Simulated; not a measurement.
# BO: which structure is lowest, part 2 of 4

Which of 2 starting structures gives the lowest energy for BO? Each is relaxed alike.

DFT PBE, scalar-relativistic, plane waves, PAW. The steps go on from the part before.

### Step 4. The relaxation (candidate A)

input.yaml reads:

```yaml
crystal:
  lattice:
    - [4.0635415395, 0.0, 0.0]
    - [-2.0317707698, 3.5191302026, 0.0]
    - [0.0, 0.0, 3.004398754]
  atoms:
    - { symbol: B, position: [0.5, 0.0, 0.0] }
    - { symbol: B, position: [0.5, 0.5, 0.0] }
    - { symbol: B, position: [0.0, 0.5, 0.0] }
    - { symbol: O, position: [0.0, 0.0, 0.0] }
    - { symbol: O, position: [0.3333333333, 0.6666666667, 0.5] }
    - { symbol: O, position: [0.6666666667, 0.3333333333, 0.5] }
basis:
  ecutwfc: 420
kpoints:
  mp_grid: { grid: [12, 12, 12] }
hamiltonian:
  xc: pbe
scf:
  occupations: { method: gaussian, width: 0.1 }
output:
  forces: true
  stress: true
  eigenvalues: true
relax:
  adjacent_minimum: "off"
  f_tol: 0.01
  max_steps: 80
  cell: { stress_tol: 0.05 }
```

The run is started by

```
$ dft run input.yaml --threads 1 --pin off --max-ram 2560MiB --backend cpu --events-out ev --progress --plain --runs-dir out
```

The program printed:

```text
Warning: RAYON_NUM_THREADS=1 ignored (pool sized by the plan → 1); use --threads N
Engine: dft, x86_64-unknown-linux-gnu
Pseudopotentials: kind: paw
Pseudopotential: B, paw, valence charge 3, recommended cutoff 420 eV (normal), B.paw
Pseudopotential: O, paw, valence charge 6, recommended cutoff 420 eV (normal), O.paw
Functional definition: PBE
  parameter kappa = 0.804
  parameter beta = 0.06672455060314922
  exchange = pbe_x(kappa = kappa, mu = beta*pi^2/3)
  correlation = pbe_c(beta = beta)
Crystal: 6 atoms, lattice volume = 42.963 Å³
Basis set: ecut = 420 eV, 839 PW (Γ), exchange–correlation on 60×60×48 points (8 copies of the dense FFT grid, shifted against one another)
Bands: 20, of which v1, the nominal top of the filled ones, is band 14 counted from 1 (13 counted from 0)
Symmetry: 24 space group operations
Space group: P6/mmm (ITA 191), of the structure as read, at distance tolerance 3.5e-5 Å
k-points: 133 of 1728
Non-local potential: B, projectors of the file, l = 0: 2, l = 1: 2, l = 2: 1
Non-local potential: O, projectors of the file, l = 0: 2, l = 1: 2, l = 2: 1
PAW form: soft (Blöchl's): semilocal exchange-correlation on the pseudo side does not see the compensation charge
PAW one-centre angular grid: B, 110 points (default); XC on 64 Gauss nodes
PAW one-centre angular grid: O, 110 points (default); XC on 64 Gauss nodes
Initial density: superposition of atomic densities (neutral atoms: chi_scale 0, normalization atom), corrected by the library's trained network
Initial wavefunctions: pseudopotential atomic-orbital guess
Functional: x = pbe(κ = 0.804, μ = 0.2195149727645171), c = pbe(β = 0.06672455060314922)
SCF iter   1: F=—  HF=-2157.883107 eV  |F-HF|=—  |Δ(HF+E_count)|=         —  Δρ=1.88e-2  dr2=1.82e-1  ethr=1.77e-3  ⟨swp⟩=5.2  Hψ=12667  notcnv=0  defer=4
preconditioner: auto → none  [metal: Δε(μ)=0.043 eV  Ē_g=13.286 eV  σ=0.100 eV  W_gap=0.24  n_scr=8 (ndim 8)  ℏωp=29.4 eV  f_vac=0.000  D(μ)=0.90/eV (n_scr^D=6)  sad-step TF]
SCF iter   2: F=—  HF=-2157.857699 eV  |F-HF|=—  |Δ(HF+E_count)|=   2.54e-2  Δρ=1.18e-2  dr2=8.23e-2  ethr=6.73e-4  ⟨swp⟩=1.1  Hψ=3736  notcnv=0  defer=17
SCF iter   3: F=—  HF=-2157.835214 eV  |F-HF|=—  |Δ(HF+E_count)|=   2.25e-2  Δρ=1.59e-3  dr2=1.57e-3  ethr=3.05e-4  ⟨swp⟩=2.0  Hψ=4254  notcnv=0  defer=17
SCF iter   4: F=—  HF=-2157.834955 eV  |F-HF|=—  |Δ(HF+E_count)|=   2.59e-4  Δρ=1.54e-4  dr2=5.40e-6  ethr=5.83e-6  ⟨swp⟩=2.2  Hψ=4091  notcnv=0  defer=33
SCF iter   5: F=—  HF=-2157.834979 eV  |F-HF|=—  |Δ(HF+E_count)|=   2.38e-5  Δρ=1.32e-5  dr2=4.70e-8  ethr=2.00e-8  ⟨swp⟩=2.1  Hψ=4217  notcnv=0  defer=39
SCF iter   6: F=-2157.834979 eV  HF=-2157.834979 eV  |F-HF|=2.56e-10  |Δ(HF+E_count)|=   1.58e-8  Δρ=2.09e-6  dr2=1.33e-9  ethr=1.74e-10  ⟨swp⟩=6.8  Hψ=12017  notcnv=0
SCF 1 converged in 6 iterations: F = -2157.834979 eV  dr2 = 1.33e-9
relax step   1: F+E_penalty+E_count = -2157.83497916 eV  Δ(F+E_penalty+E_count) = +0.000e0 eV  max|allowed force component| = 1.465e-16 eV/Å  Δτ_max = 0.0000 Å  P = +0.715 GPa  Ω = 42.963 Å³  (6 SCF iters, dr2 threshold 1.00e-7 eV, accepted)
Crystal: 6 atoms, lattice volume = 43.063 Å³
Basis set: ecut = 420 eV, 837 PW (Γ), exchange–correlation on 60×60×48 points (8 copies of the dense FFT grid, shifted against one another)
Initial density: handed on by an earlier stage of this run
Initial wavefunctions: those handed on with the density
iter 1 solved again at ethr=2.29e-6 eV; its pass at ethr=3.10e-3 eV (dr2=6.18e-4 eV) is discarded
SCF iter   1: F=—  HF=-2157.839631 eV  |F-HF|=—  |Δ(HF+E_count)|=         —  Δρ=1.31e-3  dr2=6.61e-4  ethr=2.29e-6  ⟨swp⟩=2.0  Hψ=15476  notcnv=0
preconditioner: auto → none  [metal: Δε(μ)=0.024 eV  Ē_g=13.152 eV  σ=0.100 eV  W_gap=0.13  n_scr=8 (ndim 8)  ℏωp=29.4 eV  f_vac=0.000  D(μ)=0.97/eV (n_scr^D=6)]
SCF iter   2: F=—  HF=-2157.839490 eV  |F-HF|=—  |Δ(HF+E_count)|=   1.40e-4  Δρ=6.01e-4  dr2=1.34e-4  ethr=2.29e-6  ⟨swp⟩=1.0  Hψ=2660  notcnv=0
SCF iter   3: F=—  HF=-2157.839475 eV  |F-HF|=—  |Δ(HF+E_count)|=   1.50e-5  Δρ=5.47e-5  dr2=9.21e-7  ethr=4.95e-7  ⟨swp⟩=2.2  Hψ=3220  notcnv=0
iter 4 did not close the SCF: its close was put off for the readings that it lacked (scf_convergence_deferred on its scf_iter line)
SCF iter   4: F=-2157.839475 eV  HF=-2157.839475 eV  |F-HF|=9.74e-9  |Δ(HF+E_count)|=   1.74e-7  Δρ=1.24e-5  dr2=3.77e-8  ethr=3.41e-9  ⟨swp⟩=2.0  Hψ=4050  notcnv=0
iter 5 did not close the SCF: its close was put off for the readings that it lacked (scf_convergence_deferred on its scf_iter line)
SCF iter   5: F=-2157.839475 eV  HF=-2157.839475 eV  |F-HF|=5.42e-10  |Δ(HF+E_count)|=   1.94e-8  Δρ=2.24e-6  dr2=1.24e-9  ethr=1.40e-10  ⟨swp⟩=2.0  Hψ=4376  notcnv=0
SCF iter   6: F=-2157.839475 eV  HF=-2157.839475 eV  |F-HF|=1.82e-12  |Δ(HF+E_count)|=  1.21e-10  Δρ=3.15e-7  dr2=1.94e-11  ethr=4.58e-12  ⟨swp⟩=1.0  Hψ=7237  notcnv=0
SCF 2 converged in 6 iterations: F = -2157.839475 eV  dr2 = 1.94e-11
relax step   2: F+E_penalty+E_count = -2157.83947531 eV  Δ(F+E_penalty+E_count) = -4.496e-3 eV  max|allowed force component| = 1.712e-16 eV/Å  Δτ_max = 0.0000 Å  P = +0.383 GPa  Ω = 43.063 Å³  energy of the carried Pulay correction = -5.884e-4 eV  (6 SCF iters, dr2 threshold 6.00e-7 eV, accepted)
Crystal: 6 atoms, lattice volume = 43.156 Å³
iter 1 solved again at ethr=9.94e-7 eV; its pass at ethr=3.10e-3 eV (dr2=2.68e-4 eV) is discarded
SCF iter   1: F=—  HF=-2157.839917 eV  |F-HF|=—  |Δ(HF+E_count)|=         —  Δρ=7.93e-4  dr2=2.81e-4  ethr=9.94e-7  ⟨swp⟩=2.0  Hψ=15143  notcnv=0
preconditioner: auto → none  [metal: Δε(μ)=0.012 eV  Ē_g=13.145 eV  σ=0.100 eV  W_gap=0.07  n_scr=8 (ndim 8)  ℏωp=29.4 eV  f_vac=0.000  D(μ)=1.03/eV (n_scr^D=6)]
SCF iter   2: F=—  HF=-2157.839872 eV  |F-HF|=—  |Δ(HF+E_count)|=   4.53e-5  Δρ=3.47e-4  dr2=5.20e-5  ethr=9.94e-7  ⟨swp⟩=1.0  Hψ=2670  notcnv=0
SCF iter   3: F=—  HF=-2157.839859 eV  |F-HF|=—  |Δ(HF+E_count)|=   1.34e-5  Δρ=4.07e-5  dr2=6.02e-7  ethr=1.93e-7  ⟨swp⟩=2.1  Hψ=3183  notcnv=0
iter 4 did not close the SCF: its close was put off for the readings that it lacked (scf_convergence_deferred on its scf_iter line)
SCF iter   4: F=-2157.839859 eV  HF=-2157.839859 eV  |F-HF|=3.44e-9  |Δ(HF+E_count)|=   1.00e-7  Δρ=8.27e-6  dr2=1.83e-8  ethr=2.23e-9  ⟨swp⟩=2.1  Hψ=4103  notcnv=0
iter 5 did not close the SCF: its close was put off for the readings that it lacked (scf_convergence_deferred on its scf_iter line)
SCF iter   5: F=-2157.839859 eV  HF=-2157.839859 eV  |F-HF|=1.66e-10  |Δ(HF+E_count)|=   7.82e-9  Δρ=1.37e-6  dr2=4.59e-10  ethr=6.77e-11  ⟨swp⟩=2.0  Hψ=4329  notcnv=0
SCF iter   6: F=-2157.839859 eV  HF=-2157.839859 eV  |F-HF|=3.18e-12  |Δ(HF+E_count)|=  8.23e-11  Δρ=1.90e-7  dr2=6.55e-12  ethr=1.70e-12  ⟨swp⟩=1.0  Hψ=7105  notcnv=0
SCF 3 converged in 6 iterations: F = -2157.839859 eV  dr2 = 6.55e-12
relax step   3: F+E_penalty+E_count = -2157.83985860 eV  Δ(F+E_penalty+E_count) = -3.833e-4 eV  max|allowed force component| = 1.634e-16 eV/Å  Δτ_max = 0.0000 Å  P = +0.021 GPa  Ω = 43.156 Å³  energy of the carried Pulay correction = -1.099e-3 eV  (6 SCF iters, dr2 threshold 6.00e-7 eV, accepted)
Crystal: 6 atoms, lattice volume = 43.163 Å³
iter 1 solved again at ethr=2.21e-8 eV; its pass at ethr=3.10e-3 eV (dr2=5.96e-6 eV) is discarded
SCF iter   1: F=—  HF=-2157.839817 eV  |F-HF|=—  |Δ(HF+E_count)|=         —  Δρ=1.19e-4  dr2=6.47e-6  ethr=2.21e-8  ⟨swp⟩=2.0  Hψ=14706  notcnv=0
preconditioner: auto → none  [metal: Δε(μ)=0.017 eV  Ē_g=13.145 eV  σ=0.100 eV  W_gap=0.10  n_scr=8 (ndim 8)  ℏωp=29.4 eV  f_vac=0.000  D(μ)=1.04/eV (n_scr^D=6)]
SCF iter   2: F=—  HF=-2157.839833 eV  |F-HF|=—  |Δ(HF+E_count)|=   1.59e-5  Δρ=5.32e-5  dr2=1.21e-6  ethr=2.21e-8  ⟨swp⟩=1.0  Hψ=2701  notcnv=0
iter 3 did not close the SCF: its close was put off for the readings that it lacked (scf_convergence_deferred on its scf_iter line)
SCF iter   3: F=-2157.839833 eV  HF=-2157.839833 eV  |F-HF|=6.98e-9  |Δ(HF+E_count)|=   2.87e-7  Δρ=5.67e-6  dr2=1.05e-8  ethr=4.50e-9  ⟨swp⟩=2.0  Hψ=3246  notcnv=0
iter 4 did not close the SCF: its close was put off for the readings that it lacked (scf_convergence_deferred on its scf_iter line)
SCF iter   4: F=-2157.839833 eV  HF=-2157.839833 eV  |F-HF|=1.82e-11  |Δ(HF+E_count)|=   2.21e-9  Δρ=1.07e-6  dr2=2.46e-10  ethr=3.90e-11  ⟨swp⟩=2.2  Hψ=4155  notcnv=0
iter 5 did not close the SCF: its close was put off for the readings that it lacked (scf_convergence_deferred on its scf_iter line)
SCF iter   5: F=-2157.839833 eV  HF=-2157.839833 eV  |F-HF|=5.00e-12  |Δ(HF+E_count)|=  9.23e-11  Δρ=1.98e-7  dr2=9.52e-12  ethr=1.00e-12  ⟨swp⟩=2.1  Hψ=4390  notcnv=0
SCF iter   6: F=-2157.839833 eV  HF=-2157.839833 eV  |F-HF|=0.00e0  |Δ(HF+E_count)|=  4.55e-13  Δρ=2.86e-8  dr2=1.49e-13  ethr=1.00e-12  ⟨swp⟩=1.0  Hψ=5852  notcnv=0
SCF 4 converged in 6 iterations: F = -2157.839833 eV  dr2 = 1.49e-13
relax step   4: F+E_penalty+E_count = -2157.83983286 eV  Δ(F+E_penalty+E_count) = +2.574e-5 eV  max|allowed force component| = 3.701e-17 eV/Å  Δτ_max = 0.0000 Å  P = +0.005 GPa  Ω = 43.163 Å³  energy of the carried Pulay correction = -1.142e-3 eV  (6 SCF iters, dr2 threshold 4.98e-8 eV, accepted)
Basis set: ecut = 420 eV, 837 PW (Γ), exchange–correlation on 60×60×40 points (8 copies of the dense FFT grid, shifted against one another)
Initial wavefunctions: pseudopotential atomic-orbital guess (no wavefunctions were taken with the density)
iter 1 solved again at ethr=3.30e-8 eV; its pass at ethr=3.10e-3 eV (dr2=8.90e-6 eV) is discarded
SCF iter   1: F=—  HF=-2157.841038 eV  |F-HF|=—  |Δ(HF+E_count)|=         —  Δρ=1.59e-4  dr2=6.56e-7  ethr=3.30e-8  ⟨swp⟩=3.6  Hψ=20484  notcnv=0
preconditioner: auto → none  [metal: Δε(μ)=0.017 eV  Ē_g=13.145 eV  σ=0.100 eV  W_gap=0.09  n_scr=8 (ndim 8)  ℏωp=29.4 eV  f_vac=0.000  D(μ)=1.03/eV (n_scr^D=6)]
SCF iter   2: F=—  HF=-2157.841095 eV  |F-HF|=—  |Δ(HF+E_count)|=   5.78e-5  Δρ=7.73e-5  dr2=1.30e-7  ethr=2.43e-9  ⟨swp⟩=2.3  Hψ=4238  notcnv=0
SCF iter   3: F=—  HF=-2157.841107 eV  |F-HF|=—  |Δ(HF+E_count)|=   1.15e-5  Δρ=7.66e-6  dr2=1.61e-9  ethr=4.81e-10  ⟨swp⟩=2.1  Hψ=4341  notcnv=0
iter 4 did not close the SCF: its close was put off for the readings that it lacked (scf_convergence_deferred on its scf_iter line)
SCF iter   4: F=-2157.841107 eV  HF=-2157.841107 eV  |F-HF|=1.20e-10  |Δ(HF+E_count)|=   1.07e-7  Δρ=4.68e-7  dr2=3.50e-11  ethr=5.95e-12  ⟨swp⟩=2.0  Hψ=4462  notcnv=0
iter 5 did not close the SCF: its close was put off for the readings that it lacked (scf_convergence_deferred on its scf_iter line)
SCF iter   5: F=-2157.841107 eV  HF=-2157.841107 eV  |F-HF|=9.09e-13  |Δ(HF+E_count)|=  1.34e-10  Δρ=3.94e-8  dr2=3.84e-13  ethr=1.00e-12  ⟨swp⟩=1.7  Hψ=2819  notcnv=0
SCF iter   6: F=-2157.841107 eV  HF=-2157.841107 eV  |F-HF|=0.00e0  |Δ(HF+E_count)|=  9.09e-13  Δρ=8.07e-9  dr2=1.03e-14  ethr=1.00e-12  ⟨swp⟩=2.0  Hψ=7673  notcnv=0
SCF 5 converged in 6 iterations: F = -2157.841107 eV  dr2 = 1.03e-14
relax step   5: F+E_penalty+E_count = -2157.84110697 eV  Δ(F+E_penalty+E_count) = -1.274e-3 eV  max|allowed force component| = 1.018e-16 eV/Å  Δτ_max = 0.0000 Å  P = +0.062 GPa  Ω = 43.163 Å³  stress off target by 1.19e-1 GPa  SCF on the basis re-selected at this cell (its energy is not comparable with the rows above)  (6 SCF iters)
basis re-selected at this cell: Δ(F+E_penalty+E_count) = -1.274e-3 eV, ΔP = +0.057 GPa vs the last step (what re-selecting the basis moved, of the pressure what is left beyond the Pulay correction that the steps carried, after the strain that the cell walked since its last selection, with what the two solves' SCF thresholds leave and, on support functions, any second-order correction that the steps lacked; it is no measure of the basis error at this ecutwfc). The dense FFT grid was sized anew with the basis: this SCF ran on 30×30×20 points, the steps before it on 30×30×24, so part of this shift can come from that change (see relax.cell in the input reference). This SCF's stress stands 1.19e-1 GPa from its target on what of the cell is left free (relax.cell.stress_tol is 5.00e-2 GPa) and its largest allowed force component is 1.02e-16 eV/Å (relax.f_tol is 1.00e-2 eV/Å): not within both, so this SCF does not close the relaxation
Crystal: 6 atoms, lattice volume = 43.179 Å³
iter 1 solved again at ethr=1.97e-8 eV; its pass at ethr=3.10e-3 eV (dr2=5.31e-6 eV) is discarded
SCF iter   1: F=—  HF=-2157.841009 eV  |F-HF|=—  |Δ(HF+E_count)|=         —  Δρ=1.09e-4  dr2=5.47e-6  ethr=1.97e-8  ⟨swp⟩=2.0  Hψ=14685  notcnv=0
preconditioner: auto → none  [metal: Δε(μ)=0.024 eV  Ē_g=13.143 eV  σ=0.100 eV  W_gap=0.13  n_scr=8 (ndim 8)  ℏωp=29.4 eV  f_vac=0.000  D(μ)=1.04/eV (n_scr^D=6)]
SCF iter   2: F=—  HF=-2157.841029 eV  |F-HF|=—  |Δ(HF+E_count)|=   2.00e-5  Δρ=4.56e-5  dr2=9.80e-7  ethr=1.97e-8  ⟨swp⟩=2.5  Hψ=3764  notcnv=0
iter 3 did not close the SCF: its close was put off for the readings that it lacked (scf_convergence_deferred on its scf_iter line)
SCF iter   3: F=-2157.841029 eV  HF=-2157.841029 eV  |F-HF|=2.23e-9  |Δ(HF+E_count)|=   2.43e-7  Δρ=4.46e-6  dr2=5.71e-9  ethr=3.63e-9  ⟨swp⟩=2.8  Hψ=4029  notcnv=0
iter 4 did not close the SCF: its close was put off for the readings that it lacked (scf_convergence_deferred on its scf_iter line)
SCF iter   4: F=-2157.841029 eV  HF=-2157.841029 eV  |F-HF|=8.14e-11  |Δ(HF+E_count)|=  1.31e-10  Δρ=8.43e-7  dr2=1.01e-10  ethr=2.12e-11  ⟨swp⟩=2.1  Hψ=4205  notcnv=0
iter 5 did not close the SCF: its close was put off for the readings that it lacked (scf_convergence_deferred on its scf_iter line)
SCF iter   5: F=-2157.841029 eV  HF=-2157.841029 eV  |F-HF|=1.82e-12  |Δ(HF+E_count)|=  9.41e-11  Δρ=1.04e-7  dr2=1.83e-12  ethr=1.00e-12  ⟨swp⟩=2.0  Hψ=3426  notcnv=0
SCF iter   6: F=-2157.841029 eV  HF=-2157.841029 eV  |F-HF|=4.55e-13  |Δ(HF+E_count)|=  2.27e-12  Δρ=8.74e-9  dr2=1.19e-14  ethr=1.00e-12  ⟨swp⟩=1.0  Hψ=5852  notcnv=0
SCF 6 converged in 6 iterations: F = -2157.841029 eV  dr2 = 1.19e-14
relax step   6: F+E_penalty+E_count = -2157.84102891 eV  Δ(F+E_penalty+E_count) = +7.806e-5 eV  max|allowed force component| = 7.401e-17 eV/Å  Δτ_max = 0.0000 Å  P = -0.005 GPa  Ω = 43.179 Å³  energy of the carried Pulay correction = -8.967e-5 eV  (6 SCF iters, dr2 threshold 3.52e-8 eV, accepted)
iter 1 solved again at ethr=3.47e-8 eV; its pass at ethr=3.10e-3 eV (dr2=9.37e-6 eV) is discarded
SCF iter   1: F=—  HF=-2157.841099 eV  |F-HF|=—  |Δ(HF+E_count)|=         —  Δρ=6.85e-6  dr2=3.59e-9  ethr=3.47e-8  ⟨swp⟩=3.5  Hψ=20461  notcnv=0
preconditioner: auto → none  [metal: Δε(μ)=0.023 eV  Ē_g=13.143 eV  σ=0.100 eV  W_gap=0.13  n_scr=8 (ndim 8)  ℏωp=29.4 eV  f_vac=0.000  D(μ)=1.04/eV (n_scr^D=6)]
SCF iter   2: F=—  HF=-2157.841119 eV  |F-HF|=—  |Δ(HF+E_count)|=   2.07e-5  Δρ=2.62e-6  dr2=5.26e-10  ethr=1.33e-11  ⟨swp⟩=3.8  Hψ=6177  notcnv=0
SCF iter   3: F=—  HF=-2157.841119 eV  |F-HF|=—  |Δ(HF+E_count)|=   2.07e-9  Δρ=1.38e-6  dr2=1.57e-10  ethr=1.95e-12  ⟨swp⟩=2.1  Hψ=3680  notcnv=0
iter 4 did not close the SCF: its close was put off for the readings that it lacked (scf_convergence_deferred on its scf_iter line)
SCF iter   4: F=-2157.841119 eV  HF=-2157.841119 eV  |F-HF|=1.14e-11  |Δ(HF+E_count)|=  9.01e-10  Δρ=1.09e-7  dr2=1.69e-12  ethr=1.00e-12  ⟨swp⟩=2.1  Hψ=4212  notcnv=0
iter 5 did not close the SCF: its close was put off for the readings that it lacked (scf_convergence_deferred on its scf_iter line)
SCF iter   5: F=-2157.841119 eV  HF=-2157.841119 eV  |F-HF|=1.82e-12  |Δ(HF+E_count)|=  1.05e-11  Δρ=4.46e-8  dr2=3.59e-13  ethr=1.00e-12  ⟨swp⟩=1.0  Hψ=2660  notcnv=0
iter 6 did not close the SCF: its close was put off for the readings that it lacked (scf_convergence_deferred on its scf_iter line)
SCF iter   6: F=-2157.841119 eV  HF=-2157.841119 eV  |F-HF|=9.09e-13  |Δ(HF+E_count)|=  1.36e-12  Δρ=1.68e-8  dr2=3.24e-14  ethr=1.00e-12  ⟨swp⟩=1.0  Hψ=2660  notcnv=0
iter 7 did not close the SCF: its close was put off for the readings that it lacked (scf_convergence_deferred on its scf_iter line)
SCF iter   7: F=-2157.841119 eV  HF=-2157.841119 eV  |F-HF|=9.09e-13  |Δ(HF+E_count)|=  9.09e-13  Δρ=9.23e-9  dr2=8.73e-15  ethr=1.00e-12  ⟨swp⟩=1.0  Hψ=2660  notcnv=0
SCF iter   8: F=-2157.841119 eV  HF=-2157.841119 eV  |F-HF|=4.55e-13  |Δ(HF+E_count)|=  9.09e-13  Δρ=3.61e-9  dr2=1.27e-15  ethr=1.00e-12  ⟨swp⟩=1.2  Hψ=5889  notcnv=0
SCF 7 converged in 8 iterations: F = -2157.841119 eV  dr2 = 1.27e-15
relax step   7: F+E_penalty+E_count = -2157.84111938 eV  Δ(F+E_penalty+E_count) = -9.047e-5 eV  max|allowed force component| = 7.401e-17 eV/Å  Δτ_max = 0.0000 Å  P = -0.004 GPa  Ω = 43.179 Å³  stress off target by 1.11e-2 GPa  SCF on the basis re-selected at this cell (its energy is not comparable with the rows above)  (8 SCF iters)
basis re-selected at this cell: Δ(F+E_penalty+E_count) = -9.047e-5 eV, ΔP = +0.002 GPa vs the last step (what re-selecting the basis moved, of the pressure what is left beyond the Pulay correction that the steps carried, after the strain that the cell walked since its last selection, with what the two solves' SCF thresholds leave and, on support functions, any second-order correction that the steps lacked; it is no measure of the basis error at this ecutwfc). This SCF's stress stands 1.11e-2 GPa from its target on what of the cell is left free (relax.cell.stress_tol is 5.00e-2 GPa) and its largest allowed force component is 7.40e-17 eV/Å (relax.f_tol is 1.00e-2 eV/Å): within both
SCF converged after 8 iterations
Free energy (F): -2157.841119 eV
Harris-Foulkes:  -2157.841119 eV  (|F-HF|=4.55e-13)
Internal energy: -2157.835920 eV  (E = F + TS)
E sigma→0 (E₀):  -2157.838520 eV
Entropy (-TS):   -0.005199 eV (-0.866 meV/atom)
Fermi energy:    10.020962 eV
--- Per-component energies (eV) ---
  E_band       = 20.615690
  E_kinetic    = 650.302587
  E_local      = -922.542947  (includes V_loc(G=0)·N_el)
  E_nonlocal   = 179.646082
  E_hartree    = 307.318563
  E_xc         = -313.051657
  E_vxc        = -391.177468  (∫ρ·V_xc dr)
  E_paw        = -705.358073  (= ΣΔE_a)
  E_vpaw       = -110.256503  (= ΣTr[D̂ρ^β])
  E_aug_tail   = 0.006813  (compensation charges beyond the density's cutoff)
  E_ewald      = -1354.157288
  E_smearing   = -0.005199  (= −TS)
  E_closure    = -0.000000  (closes the sum)
  Σ components = -2157.841119   (vs F -2157.841119, Δ=0.00e0)
--- Forces (eV/Å), atoms counted from 1 ---
  atom   1  B      0.00000000     0.00000000     0.00000000
  atom   2  B     -0.00000000     0.00000000     0.00000000
  atom   3  B     -0.00000000     0.00000000     0.00000000
  atom   4  O     -0.00000000    -0.00000000     0.00000000
  atom   5  O      0.00000000     0.00000000    -0.00000000
  atom   6  O     -0.00000000     0.00000000     0.00000000
  max |Σ_I F_I| component: 1.85e-17 eV/Å
--- Stress (GPa, compression-positive) ---
        0.000183      -0.000000      -0.000000
       -0.000000       0.000183      -0.000000
       -0.000000      -0.000000      -0.011104
  P = ⅓ Tr σ = -0.0036 GPa (-0.036 kbar)
--- Band table (eV; the first three rows and the last of 133) ---
  k-point 0: bands = ["-12.9988", "-9.9895", "-8.5833", "1.0746", "1.3865", "1.3865", "1.4673", "1.4673", "4.6909", "4.7143", "6.5832", "7.2632", "7.2632", "7.9531", "13.7072", "13.7072", "13.9964", "13.9964", "15.0268", "15.0268"]
  k-point 1: bands = ["-12.9360", "-9.9361", "-8.6112", "0.5236", "1.4335", "1.4335", "1.5273", "1.5273", "3.6740", "5.3369", "7.2247", "7.2247", "7.6876", "7.8878", "12.5476", "12.5476", "14.9288", "14.9288", "15.1451", "15.1451"]
  k-point 2: bands = ["-12.7530", "-9.7840", "-8.7020", "-0.5105", "1.5681", "1.5681", "1.7000", "1.7000", "2.2098", "6.3731", "7.1067", "7.1067", "7.9494", "9.4011", "11.3206", "11.3206", "14.6632", "14.6632", "16.3334", "16.3334"]
  k-point 132: bands = ["-10.4823", "-10.4823", "-9.0917", "-3.2389", "-3.2389", "1.2039", "4.3383", "4.3383", "4.3477", "4.3477", "6.7480", "7.0607", "7.3983", "12.4628", "12.4628", "13.4745", "13.4745", "15.5584", "16.1731", "16.1731"]
--- Relaxed structure (5 steps of the walk, 5 accepted, 2 SCFs on fresh bases) ---
  F+E_penalty+E_count = -2157.84111938 eV   max|allowed force component| = 7.401e-17 eV/Å   (the final SCF, on the basis selected at the relaxed cell)
  cell:  # Å, volume = 43.1791 Å³
    - [4.089071622696798, 2.9049001566164514e-11, 6.425008233545784e-31]
    - [-2.0445358113735557, 3.5412399031349597, 7.839490838457412e-20]
    - [-3.854863224821848e-34, 6.692834635658181e-20, 2.981905943943724]
  atoms:
    - { symbol: B, position: [0.5, -8.077935669463161e-28, -8.694617094789423e-40] }
    - { symbol: B, position: [0.5, 0.49999999999999994, 1.504632769052528e-36] }
    - { symbol: B, position: [-5.551115123125783e-17, 0.49999999999999994, 1.504632769052528e-36] }
    - { symbol: O, position: [1.4415044735091534e-35, 3.7387584149837843e-35, -8.694617067782077e-40] }
    - { symbol: O, position: [0.3333333333333333, 0.6666666666666666, 0.5] }
    - { symbol: O, position: [0.6666666666666669, 0.3333333333333332, 0.5] }
```

It took 54 s on 1 thread of Intel Xeon Platinum 8259CL at 2.50GHz (Skylake/Cascade Lake), shared host; peak memory 0.45 GiB.

Step by step:

```csv
step,E - E(step 1) (eV/cell),largest force component (eV/Å),pressure (GPa),volume (Å³)
1,0.0000,0.0000,0.71,42.96
2,-0.0045,0.0000,0.38,43.06
3,-0.0049,0.0000,0.02,43.16
4,-0.0049,0.0000,0.00,43.16
5,-0.0061,0.0000,0.06,43.16
6,-0.0060,0.0000,-0.01,43.18
7,-0.0061,0.0000,0.00,43.18
```

Step 1 is the start. Steps 5, 7 each repeat the geometry before them on a plane-wave basis chosen anew, so the energy can jump there without any move.

|  | before | after | change |
| --- | --- | --- | --- |
| a (Å) | 4.064 | 4.089 | +0.6 % |
| b (Å) | 4.064 | 4.089 | +0.6 % |
| c (Å) | 3.004 | 2.982 | -0.7 % |
| volume (Å³/atom) | 7.16 | 7.20 | +0.5 % |
| shortest distance (Å) | 1.906 | 1.902 | -0.2 % |
| space group (0.01 Å) | P6/mmm | P6/mmm | same |

The run keeps the 24 symmetry operations of the start, so it could not have lowered the symmetry.

(Continued in part 3 of 4.)
